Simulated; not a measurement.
# Zn2PdO4: a short molecular-dynamics run

Aim: set Zn2PdO4 (a distorted structure, 14 atoms, not relaxed) in motion for 8 steps of 0.5 fs under a Langevin thermostat at 600 K, and see how temperature, energy and positions respond.

Method: DFT PBEsol, plane waves, PAW, scalar-relativistic, no spin polarisation.

**1. The starting structure**

The cell holds 14 atoms (O8Pd2Zn4): a = 11.518 Å, b = 11.382 Å, c = 11.875 Å, α = 57.21°, β = 57.39°, γ = 57.71°.

As a file:

```
CELL_PARAMETERS angstrom
0.33973 8.25163 8.02811
8.13921 0.42202 7.94582
8.38059 8.41072 0.18064
ATOMIC_POSITIONS crystal
Zn 0.50296 0.48281 0.51166
Zn 0.99478 0.54767 0.47002
Zn 0.51326 0.49428 0.99369
Zn 0.50038 0.98977 0.49495
Pd 0.86539 0.85617 0.89028
Pd 0.08127 0.12183 0.14708
O 0.25542 0.24743 0.22515
O 0.28031 0.76395 0.71743
O 0.24459 0.21143 0.80062
O 0.68830 0.25734 0.77591
O 0.69804 0.25856 0.25058
O 0.71186 0.78127 0.78886
O 0.22836 0.76033 0.24680
O 0.73341 0.75950 0.25139
```

**2. Molecular dynamics**

input.yaml

```yaml
crystal:
  lattice:
    - [0.33973118, 8.25163452, 8.02811016]
    - [8.13920716, 0.42202497, 7.94581637]
    - [8.38058754, 8.41072301, 0.18064459]
  atoms:
    - { symbol: Zn, position: [0.502958, 0.482806, 0.511662] }
    - { symbol: Zn, position: [0.994782, 0.547669, 0.470018] }
    - { symbol: Zn, position: [0.513257, 0.494278, 0.993687] }
    - { symbol: Zn, position: [0.500379, 0.989775, 0.494949] }
    - { symbol: Pd, position: [0.865394, 0.856172, 0.890275] }
    - { symbol: Pd, position: [0.08127, 0.121832, 0.147085] }
    - { symbol: O, position: [0.255418, 0.24743, 0.225154] }
    - { symbol: O, position: [0.280314, 0.763949, 0.717428] }
    - { symbol: O, position: [0.244589, 0.211432, 0.800623] }
    - { symbol: O, position: [0.688301, 0.257339, 0.775914] }
    - { symbol: O, position: [0.698043, 0.258561, 0.250577] }
    - { symbol: O, position: [0.711857, 0.781269, 0.788862] }
    - { symbol: O, position: [0.228355, 0.760327, 0.246805] }
    - { symbol: O, position: [0.733409, 0.759502, 0.251389] }
kpoints:
  mp_grid: { grid: [3, 3, 3] }
magnetization:
  spin_polarized: false
scf:
  occupations: { method: gaussian, width: 0.1 }
  max_iter: 50
hamiltonian:
  pseudopotentials: { kind: paw }
  xc: pbesol
basis:
  ecutwfc: 420
md:
  timestep: 0.5
  n_steps: 8
  ensemble: nvt_langevin
  temperature: 600.0
  initial_velocities: maxwell_boltzmann
  seed: 394206
```

Started as:

```bash
$ dft run input.yaml --threads 2 --pin off --max-ram 2560MiB --backend cpu --events-out ev --progress --plain --runs-dir out
```

The program printed:

```text
Warning: md: disabling space-group detection — thermal motion breaks the input geometry's symmetry, so no spatial operation reduces the k-mesh or symmetrises the density; time reversal is kept, so that k and −k are solved as one point where they differ and the mesh holds both, and exact exchange and, on two spinor components, a DFT+U term hold to it where the run has them: on two components no moment then forms, and a state that bears one, which a typed moment (crystal.atoms[].spin; refused beside efield: under a hybrid functional) reaches, can lie lower, under hf by electronvolts; crystal.symmetry.detect: false (a key that needs symmetry detection or time reversal refuses this as the deck is read) with time_reversal: false beside it drops time reversal too
Warning: RAYON_NUM_THREADS=2 ignored (pool sized by the plan → 2); use --threads N
Engine: dft, aarch64-unknown-linux-gnu
Pseudopotentials: kind: paw
Pseudopotential: Zn, paw, valence charge 12, recommended cutoff 420 eV (normal), Zn.paw
Pseudopotential: Pd, paw, valence charge 18, recommended cutoff 420 eV (normal), Pd.paw
Pseudopotential: O, paw, valence charge 6, recommended cutoff 420 eV (normal), O.paw
Functional definition: PBEsol
  exchange = pbesol_x
  correlation = pbesol_c
Crystal: 14 atoms, lattice volume = 1035.854 Å³
Basis set: ecut = 420 eV, 20243 PW (Γ), exchange–correlation on 160×160×160 points (8 copies of the dense FFT grid, shifted against one another)
Bands: 80, of which v1, the nominal top of the filled ones, is band 66 counted from 1 (65 counted from 0)
Symmetry: 1 space group operations
k-points: 14 of 27 (time reversal used)
Non-local potential: Zn, projectors of the file, l = 0: 2, l = 1: 2, l = 2: 3, l = 3: 1
Non-local potential: Pd, projectors of the file, l = 0: 2, l = 1: 2, l = 2: 2, l = 3: 1
Non-local potential: O, projectors of the file, l = 0: 2, l = 1: 2, l = 2: 1
PAW form: soft (Blöchl's): semilocal exchange-correlation on the pseudo side does not see the compensation charge
PAW frozen core: Zn, regenerated for the run's functional, and the local potential with it (the file was generated under x = pbe(κ = 0.804, μ = 0.2195149727645171), c = pbe(β = 0.06672455060314922))
PAW frozen core: Pd, regenerated for the run's functional, and the local potential with it (the file was generated under x = pbe(κ = 0.804, μ = 0.2195149727645171), c = pbe(β = 0.06672455060314922))
PAW frozen core: O, regenerated for the run's functional, and the local potential with it (the file was generated under x = pbe(κ = 0.804, μ = 0.2195149727645171), c = pbe(β = 0.06672455060314922))
PAW one-centre angular grid: Zn, 590 points (default); XC on 64 Gauss nodes
PAW one-centre angular grid: Pd, 590 points (default); XC on 64 Gauss nodes
PAW one-centre angular grid: O, 110 points (default); XC on 64 Gauss nodes
Initial density: superposition of atomic densities (neutral atoms: chi_scale 0, normalization atom), corrected by the library's trained network
Initial wavefunctions: pseudopotential atomic-orbital guess
Functional: x = pbesol(κ = 0.804, μ = 0.12345679012345678), c = pbesol(β = 0.046)
SCF iter   1: F=—  HF=-31361.280372 eV  |F-HF|=—  |Δ(HF+E_count)|=         —  Δρ=1.03e-1  dr2=2.46e2  ethr=1.77e-3  ⟨swp⟩=6.9  Hψ=4166  notcnv=0
preconditioner: auto → LDOS  [metal: Δε(μ)=0.024 eV  Ē_g=5.922 eV  σ=0.100 eV  W_gap=0.13  n_scr=122 (ndim 8)  ℏωp=12.4 eV  f_vac=0.547  D(μ)=49.36/eV (n_scr^D=448)  β→1.0]
SCF iter   2: F=—  HF=-31435.724918 eV  |F-HF|=—  |Δ(HF+E_count)|=    7.44e1  Δρ=1.60e-1  dr2=5.09e2  ethr=1.77e-3  ⟨swp⟩=5.8  Hψ=2989  notcnv=0  defer=26
SCF iter   3: F=—  HF=-31409.241527 eV  |F-HF|=—  |Δ(HF+E_count)|=    2.65e1  Δρ=1.48e-1  dr2=4.49e2  ethr=1.77e-3  ⟨swp⟩=3.1  Hψ=2271  notcnv=0  defer=98
SCF iter   4: F=—  HF=-31391.096760 eV  |F-HF|=—  |Δ(HF+E_count)|=    1.81e1  Δρ=1.82e-1  dr2=8.95e2  ethr=1.77e-3  ⟨swp⟩=4.0  Hψ=2439  notcnv=0  defer=56
SCF iter   5: F=—  HF=-31392.031322 eV  |F-HF|=—  |Δ(HF+E_count)|=   9.35e-1  Δρ=1.54e-1  dr2=5.90e2  ethr=1.77e-3  ⟨swp⟩=3.6  Hψ=2766  notcnv=0  defer=56
SCF iter   6: F=—  HF=-31371.669592 eV  |F-HF|=—  |Δ(HF+E_count)|=    2.04e1  Δρ=1.14e-1  dr2=2.85e2  ethr=1.77e-3  ⟨swp⟩=3.0  Hψ=2240  notcnv=0  defer=56
SCF iter   7: F=—  HF=-31370.347003 eV  |F-HF|=—  |Δ(HF+E_count)|=    1.32e0  Δρ=1.28e-1  dr2=3.70e2  ethr=1.77e-3  ⟨swp⟩=4.0  Hψ=1922  notcnv=0  defer=14
SCF iter   8: F=—  HF=-31366.985512 eV  |F-HF|=—  |Δ(HF+E_count)|=    3.36e0  Δρ=1.23e-1  dr2=3.41e2  ethr=1.77e-3  ⟨swp⟩=1.9  Hψ=1301  notcnv=0  defer=14
SCF iter   9: F=—  HF=-31366.220322 eV  |F-HF|=—  |Δ(HF+E_count)|=   7.65e-1  Δρ=1.22e-1  dr2=3.36e2  ethr=1.77e-3  ⟨swp⟩=3.4  Hψ=2136  notcnv=0  defer=15
SCF iter  10: F=—  HF=-31364.379305 eV  |F-HF|=—  |Δ(HF+E_count)|=    1.84e0  Δρ=1.20e-1  dr2=3.22e2  ethr=1.77e-3  ⟨swp⟩=2.0  Hψ=1330  notcnv=0  defer=42
[... 30 lines left out ...]
SCF iter  41: F=—  HF=-31357.574954 eV  |F-HF|=—  |Δ(HF+E_count)|=   1.57e-3  Δρ=6.69e-4  dr2=7.19e-3  ethr=1.29e-5  ⟨swp⟩=1.0  Hψ=1098  notcnv=0  defer=22
SCF iter  42: F=—  HF=-31357.575045 eV  |F-HF|=—  |Δ(HF+E_count)|=   9.10e-5  Δρ=4.56e-4  dr2=4.63e-3  ethr=5.44e-6  ⟨swp⟩=1.0  Hψ=1098  notcnv=0  defer=22
SCF iter  43: F=—  HF=-31357.575121 eV  |F-HF|=—  |Δ(HF+E_count)|=   7.62e-5  Δρ=3.20e-4  dr2=1.88e-3  ethr=3.51e-6  ⟨swp⟩=1.0  Hψ=1098  notcnv=0  defer=22
SCF iter  44: F=—  HF=-31357.575180 eV  |F-HF|=—  |Δ(HF+E_count)|=   5.95e-5  Δρ=1.74e-4  dr2=6.32e-4  ethr=1.43e-6  ⟨swp⟩=1.0  Hψ=1098  notcnv=0  defer=22
SCF iter  45: F=—  HF=-31357.575233 eV  |F-HF|=—  |Δ(HF+E_count)|=   5.22e-5  Δρ=1.38e-4  dr2=4.12e-4  ethr=4.79e-7  ⟨swp⟩=1.0  Hψ=1098  notcnv=0  defer=22
SCF iter  46: F=—  HF=-31357.575286 eV  |F-HF|=—  |Δ(HF+E_count)|=   5.38e-5  Δρ=1.00e-4  dr2=1.92e-4  ethr=3.12e-7  ⟨swp⟩=1.0  Hψ=1098  notcnv=0  defer=22
SCF iter  47: F=—  HF=-31357.575294 eV  |F-HF|=—  |Δ(HF+E_count)|=   8.13e-6  Δρ=4.23e-5  dr2=2.98e-5  ethr=1.46e-7  ⟨swp⟩=1.0  Hψ=1098  notcnv=0  defer=22
SCF iter  48: F=—  HF=-31357.575604 eV  |F-HF|=—  |Δ(HF+E_count)|=   3.10e-4  Δρ=2.88e-5  dr2=1.48e-5  ethr=2.26e-8  ⟨swp⟩=1.0  Hψ=2296  notcnv=0
SCF iter  49: F=—  HF=-31357.575608 eV  |F-HF|=—  |Δ(HF+E_count)|=   3.25e-6  Δρ=2.21e-5  dr2=7.87e-6  ethr=1.12e-8  ⟨swp⟩=1.0  Hψ=2274  notcnv=0
SCF iter  50: F=—  HF=-31357.575609 eV  |F-HF|=—  |Δ(HF+E_count)|=   1.55e-6  Δρ=1.64e-5  dr2=5.09e-6  ethr=5.96e-9  ⟨swp⟩=1.0  Hψ=2274  notcnv=0
Error: did not converge after 50 iterations: dr2 = 5.09e-6 (threshold 1.00e-7), under the density mixer `msr1`, which `scf.mixing.algorithm: auto` chose by the deck's other keys (type `scf.mixing.algorithm: msr1` to keep it); raise `scf.max_iter`, which need not help a stalled SCF, or adjust the mixing (`scf.mixing`) or, under a smearing, its width (`scf.occupations.width`, in either direction: another width is another result); this run sums exchange and correlation on more points than the dense box has (`basis.xc_grid`), where a deck that converges on the dense box may not converge: try another level (where the key is left out runs that use forces, runs that use the stress, dielectric runs by a finite field, finite-displacement phonons, runs of phonons.displacement_patterns under a GGA or a meta-GGA, phonons by method: dfpt, dielectric runs by the response, runs on support functions, runs on PAW files under a meta-GGA or a hybrid on one, runs at kind: all_electron or under a hybrid on a GGA, runs under a text's formulas of a gradient, and runs on PAW files that evaluate rPW86 or Becke's exchange or LYP's correlation can take a finer level, which can go by the root key accuracy; a number is taken as typed), or, where it is served, `1`, the dense box, on which forces and the stress change with where the atoms sit on the grid; a lower level also moves a field's Born charges, by the response (dielectric, § Limitations, in the input reference) or by a finite field; under a meta-GGA, try another mixer (`scf.mixing.algorithm: anderson` or `broyden`); mind that the stability of the state on which such a run converges can go unchecked at the default of `scf.lower_state_search`; see `basis.xc_grid`, Limitations — the other mixer that `auto` picks from is left to try (`scf.mixing.algorithm: broyden`); it can need more iterations, either can converge an SCF that the other leaves open, and the two can end on different states; the input reference at `scf.mixing.algorithm` says more, and from which start to try it
```

Wall time 4.3 min (2 threads of Arm Neoverse V1, shared host); peak memory 1.7 GiB.

The first SCF did not converge, so no step was taken.

**3. What went wrong**

After 50 cycles the loop was ended unconverged. The density residual dr2 fell from 246 to 5.1e-6 eV (threshold 1.0e-7) and was still falling. At the rate of its last cycles it would need about 4 more. Its numbers are not properties of the system.

Lengths in bohr were typed where ångström are read, so every distance is 1.89 times too long and the bonds are broken. The shortest distance in the input is 3.21 Å, between atoms 5 (Pd) and 12 (O).

The cure: convert the lengths to the unit that the input reads.

**4. What came out**

```
quantity          value
 outcome  not converged
```

In words: The run has to be repeated with the input mended.
